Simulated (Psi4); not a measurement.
**B3LYP/def2-TZVP (density fitting) run of C6H10O2 (methylacetylacetone)**

Aim: the vertical ionisation energy of C6H10O2 (methylacetylacetone) at B3LYP/def2-TZVP (density fitting), from 2 runs. 

The results are computed with Psi4 1.11.

## Step 1: The molecule

C6H10O2: 18 atoms, total charge 0, spin state singlet. SMILES: `CC(=O)C(C)C(C)=O`. The shape is that of a PBE0-D4/def2-TZVP optimisation. This is one conformer, not always the lowest.

Some bond lengths: C1–C2 1.500 Å, C2–O3 1.206 Å, C2–C4 1.531 Å, C4–C5 1.518 Å, C4–C6 1.531 Å, C6–C7 1.498 Å, C6–O8 1.205 Å, C1–H9 1.093 Å, C1–H10 1.088 Å, C1–H11 1.093 Å, C4–H12 1.093 Å, C5–H13 1.092 Å, C5–H14 1.092 Å, C5–H15 1.090 Å, C7–H16 1.088 Å, C7–H17 1.093 Å. Some angles: C1–C2–O3 122.5°, C1–C2–C4 117.2°, O3–C2–C4 120.2°, C2–C4–C5 114.5°, C2–C4–C6 105.2°, C5–C4–C6 111.7°, C4–C6–C7 115.8°, C4–C6–O8 121.0°, C7–C6–O8 123.2°, C2–C1–H9 110.2°.

## Step 2: A single-point energy at B3LYP/def2-TZVP (density fitting)

File calc.inp:

```
memory 2200 MB

molecule {
  0 1
  C
  C 1 r2
  O 2 r3 1 a3
  C 2 r4 3 a4 1 d4
  C 4 r5 2 a5 3 d5
  C 4 r6 5 a6 2 d6
  C 6 r7 4 a7 5 d7
  O 6 r8 7 a8 4 d8
  H 1 r9 2 a9 3 d9
  H 1 r10 9 a10 2 d10
  H 1 r11 10 a11 9 d11
  H 4 r12 5 a12 6 d12
  H 5 r13 4 a13 12 d13
  H 5 r14 13 a14 4 d14
  H 5 r15 13 a15 14 d15
  H 7 r16 6 a16 8 d16
  H 7 r17 16 a17 6 d17
  H 7 r18 16 a18 17 d18

  r2 = 1.499809
  r3 = 1.205764
  a3 = 122.50589
  r4 = 1.530568
  a4 = 120.23823
  d4 = -177.471
  r5 = 1.517849
  a5 = 114.50628
  d5 = -146.17747
  r6 = 1.531245
  a6 = 111.70986
  d6 = 119.43984
  r7 = 1.498006
  a7 = 115.82704
  d7 = 150.67557
  r8 = 1.205001
  a8 = 123.15475
  d8 = -178.53193
  r9 = 1.093298
  a9 = 110.24328
  d9 = -129.47777
  r10 = 1.088052
  a10 = 110.66429
  d10 = -121.41852
  r11 = 1.09335
  a11 = 109.46112
  d11 = 117.46089
  r12 = 1.092573
  a12 = 111.67435
  d12 = 121.20975
  r13 = 1.091523
  a13 = 110.07564
  d13 = 55.23562
  r14 = 1.091804
  a14 = 107.96522
  d14 = 121.43684
  r15 = 1.089544
  a15 = 107.36589
  d15 = 117.50006
  r16 = 1.088385
  a16 = 110.47583
  d16 = -10.08764
  r17 = 1.093043
  a17 = 111.04093
  d17 = 122.55934
  r18 = 1.094668
  a18 = 109.43739
  d18 = 117.56615
  symmetry c1
}

set globals {
  puream true
  e_convergence 1e-09
  d_convergence 1e-08
  scf_type df
  dft_radial_points 99
  dft_spherical_points 590
}

result, w = energy("b3lyp/def2-TZVP", return_wfn=True)
oeprop(w, "DIPOLE", "WIBERG_LOWDIN_INDICES", "MULLIKEN_CHARGES", title="B3LYP")
```

Started as:

```console
$ psi4 calc.inp calc.out -n 1
```

calc.out:

```text
[...]
  Running in c1 symmetry.
[...]
  Nuclear repulsion =  383.779181493293436
[...]
  Multiplicity = 1
[...]
  Nalpha       = 31
  Nbeta        = 31
[...]
    Number of basis functions: 308
[...]
   @DF-RKS iter   1:  -384.52913301575245   -1.28205e-01   4.13209e-03 ADIIS/DIIS
[...]
   @DF-RKS iter  12:  -385.26585712872293   -8.83915e-11   8.58871e-09 DIIS
[...]
    Orbital Energies [Eh]
    ---------------------
    Doubly Occupied:
       1A    -19.129955     2A    -19.128580     3A    -10.275599
       4A    -10.275229     5A    -10.199331     6A    -10.182428
       7A    -10.181660     8A    -10.178784     9A     -1.066368
      10A     -1.060189    11A     -0.823264    12A     -0.762882
      13A     -0.743069    14A     -0.670340    15A     -0.572662
      16A     -0.529293    17A     -0.499502    18A     -0.489739
      19A     -0.472230    20A     -0.450315    21A     -0.446034
      22A     -0.440019    23A     -0.422424    24A     -0.409445
      25A     -0.395659    26A     -0.386736    27A     -0.377714
      28A     -0.371214    29A     -0.365139    30A     -0.275151
      31A     -0.258877
[...]
  @DF-RKS Final Energy:  -385.26585712872293
   => Energetics <=
    Nuclear Repulsion Energy =            383.7791814932934358
    One-Electron Energy =               -1283.2704204140322872
    Two-Electron Energy =                 557.5535442248495883
    DFT Exchange-Correlation Energy =     -43.3281624328337287
    Empirical Dispersion Energy =           0.0000000000000000
    VV10 Nonlocal Energy =                  0.0000000000000000
    Total Energy =                       -385.2658571287229847
[...]
 Multipole Moments:
 ------------------------------------------------------------------------------------
     Multipole            Electronic (a.u.)      Nuclear  (a.u.)        Total (a.u.)
 ------------------------------------------------------------------------------------
 L = 1.  Multiply by 2.5417464519 to convert [e a0] to [Debye]
 Dipole X            :          1.8241476           -2.2802953           -0.4561478
 Dipole Y            :         -1.9295237            2.2736650            0.3441413
 Dipole Z            :          0.8140952           -0.6881628            0.1259324
 Magnitude           :                                                    0.5851179
[...]
  Mulliken Charges: (a.u.)
   Center  Symbol    Alpha    Beta     Spin     Total
       1     C     3.18990  3.18990  0.00000 -0.37979
       2     C     2.91757  2.91757  0.00000  0.16485
       3     O     4.13902  4.13902  0.00000 -0.27803
       4     C     2.97567  2.97567  0.00000  0.04866
       5     C     3.18262  3.18262  0.00000 -0.36524
       6     C     2.90880  2.90880  0.00000  0.18240
       7     C     3.19044  3.19044  0.00000 -0.38089
       8     O     4.14250  4.14250  0.00000 -0.28501
       9     H     0.42220  0.42220  0.00000  0.15560
      10     H     0.43416  0.43416  0.00000  0.13168
      11     H     0.43322  0.43322  0.00000  0.13357
[...]
```

Wall time 5 min (1 thread of Intel Xeon Platinum 8259CL at 2.50GHz (Skylake/Cascade Lake), shared host); peak memory 1.9 GiB.

## Step 3: The doublet cation at the same level

File job.py:

```python
import psi4

psi4.set_memory('2200 MB')
psi4.set_num_threads(1)
psi4.core.set_output_file('psi4.out', False)

molecule = psi4.geometry("""
1 2
C     -2.064270    -0.548380     0.405820
C     -0.660470    -0.569390     0.933390
O     -0.283020    -1.383580     1.738680
C      0.316680     0.461920     0.363990
C     -0.301010     1.815310     0.062890
C      0.897850    -0.188120    -0.894740
C      2.063670    -1.103420    -0.677690
O      0.414150     0.017210    -1.979130
H     -2.057240    -0.510230    -0.686790
H     -2.599020    -1.428940     0.755840
H     -2.580110     0.351950     0.750390
H      1.115010     0.538790     1.105930
H      0.473010     2.519890    -0.246760
H     -0.797050     2.226010     0.944540
H     -1.021600     1.745290    -0.751330
H      2.276980    -1.669410    -1.582530
H      1.867290    -1.770710     0.165460
H      2.939140    -0.504170    -0.407970
symmetry c1
no_reorient
no_com
""")

options = {'reference': 'uks', 'puream': True, 'e_convergence': 1e-09, 'd_convergence': 1e-08, 'scf_type': 'df', 'dft_radial_points': 99, 'dft_spherical_points': 590, 'maxiter': 100}
psi4.set_options(options)

E, wfn = psi4.energy('b3lyp/def2-TZVP', return_wfn=True)
psi4.oeprop(wfn, 'LOWDIN_CHARGES', 'QUADRUPOLE', 'WIBERG_LOWDIN_INDICES', title='B3LYP')
print(f'total energy {E:.8f} hartree = {E * 27.211386:.5f} eV')
```

Started as:

```console
$ python job.py
```

psi4.out:

```text
[...]
  Running in c1 symmetry.
[...]
  Nuclear repulsion =  383.779186210406749
[...]
  Multiplicity = 2
[...]
  Nalpha       = 31
  Nbeta        = 30
[...]
    Number of basis functions: 308
[...]
   @DF-UKS iter   1:  -384.37267743059374    2.82513e-02   3.59696e-03 ADIIS/DIIS
[...]
   @DF-UKS iter  19:  -384.93030981840963   -9.72022e-12   6.09644e-09 DIIS
[...]
   @S^2 Observed:                7.633940323E-01
[...]
    Orbital Energies [Eh]
    ---------------------
    Alpha Occupied:
       1A    -19.399614     2A    -19.392147     3A    -10.505699
       4A    -10.501477     5A    -10.431299     6A    -10.376916
       7A    -10.373929     8A    -10.358315     9A     -1.317237
      10A     -1.309427    11A     -1.041458    12A     -0.963593
      13A     -0.939284    14A     -0.865585    15A     -0.793537
      16A     -0.741834    17A     -0.714552    18A     -0.711867
      19A     -0.686279    20A     -0.674104    21A     -0.652948
      22A     -0.643368    23A     -0.615560    24A     -0.595200
      25A     -0.593469    26A     -0.590068    27A     -0.582129
      28A     -0.573178    29A     -0.564411    30A     -0.520077
      31A     -0.506701
[...]
  @DF-UKS Final Energy:  -384.93030981840963
   => Energetics <=
    Nuclear Repulsion Energy =            383.7791862104067491
    One-Electron Energy =               -1270.1923157960086428
    Two-Electron Energy =                 544.5069323107022683
    DFT Exchange-Correlation Energy =     -43.0241125435100145
    Empirical Dispersion Energy =           0.0000000000000000
    VV10 Nonlocal Energy =                  0.0000000000000000
    Total Energy =                       -384.9303098184095688
  UHF NO Occupations:
  HONO-2 :   29  A 1.9994293
  HONO-1 :   30  A 1.9946789
[...]
 Multipole Moments:
 ------------------------------------------------------------------------------------
     Multipole            Electronic (a.u.)      Nuclear  (a.u.)        Total (a.u.)
 ------------------------------------------------------------------------------------
 L = 1.  Multiply by 2.5417464519 to convert [e a0] to [Debye]
 Dipole X            :         -3.9572791            4.1198864            0.1626073
 Dipole Y            :         19.3333711          -19.3223929            0.0109781
 Dipole Z            :          1.5637824           -1.3508896            0.2128927
 Magnitude           :                                                    0.2681138
 L = 2.  Multiply by 1.3450342976 to convert [e a0^2] to [Debye ang]
 Quadrupole XX       :       -378.1901338          356.5069943          -21.6831395
 Quadrupole XY       :         39.2804279          -40.4864106           -1.2059827
[...]
```

On the terminal:

```text
total energy -384.93030982 hartree = -10474.48724 eV
```

Run time: 11 min. Hardware: 1 thread of Intel Xeon Platinum 8259CL at 2.50GHz (Skylake/Cascade Lake), shared host; peak memory 1.9 GiB.

## Step 4: Results

Level: B3LYP/def2-TZVP (density fitting).

| quantity | value |
| --- | --- |
| singlet C6H10O2: total energy | -385.26586 Eh |
| singlet C6H10O2: dipole moment | 1.49 D |
| singlet C6H10O2: HOMO energy | -7.04 eV |
| singlet C6H10O2: LUMO energy | -1.54 eV |
| singlet C6H10O2: HOMO–LUMO gap | 5.50 eV |
| doublet cation: total energy | -384.93031 Eh |
| doublet cation: HOMO energy (highest over α and β) | -12.76 eV |
| doublet cation: LUMO energy (lowest over α and β) | -11.22 eV |
| doublet cation: ⟨S²⟩ | 0.763 |
| vertical ionisation energy (to the doublet cation) | 9.131 eV |

Removing an electron at fixed nuclei costs 9.13 eV (881 kJ/mol). −ε(HOMO) before ionisation, 7.04 eV, is 2.09 eV below this ionisation energy.
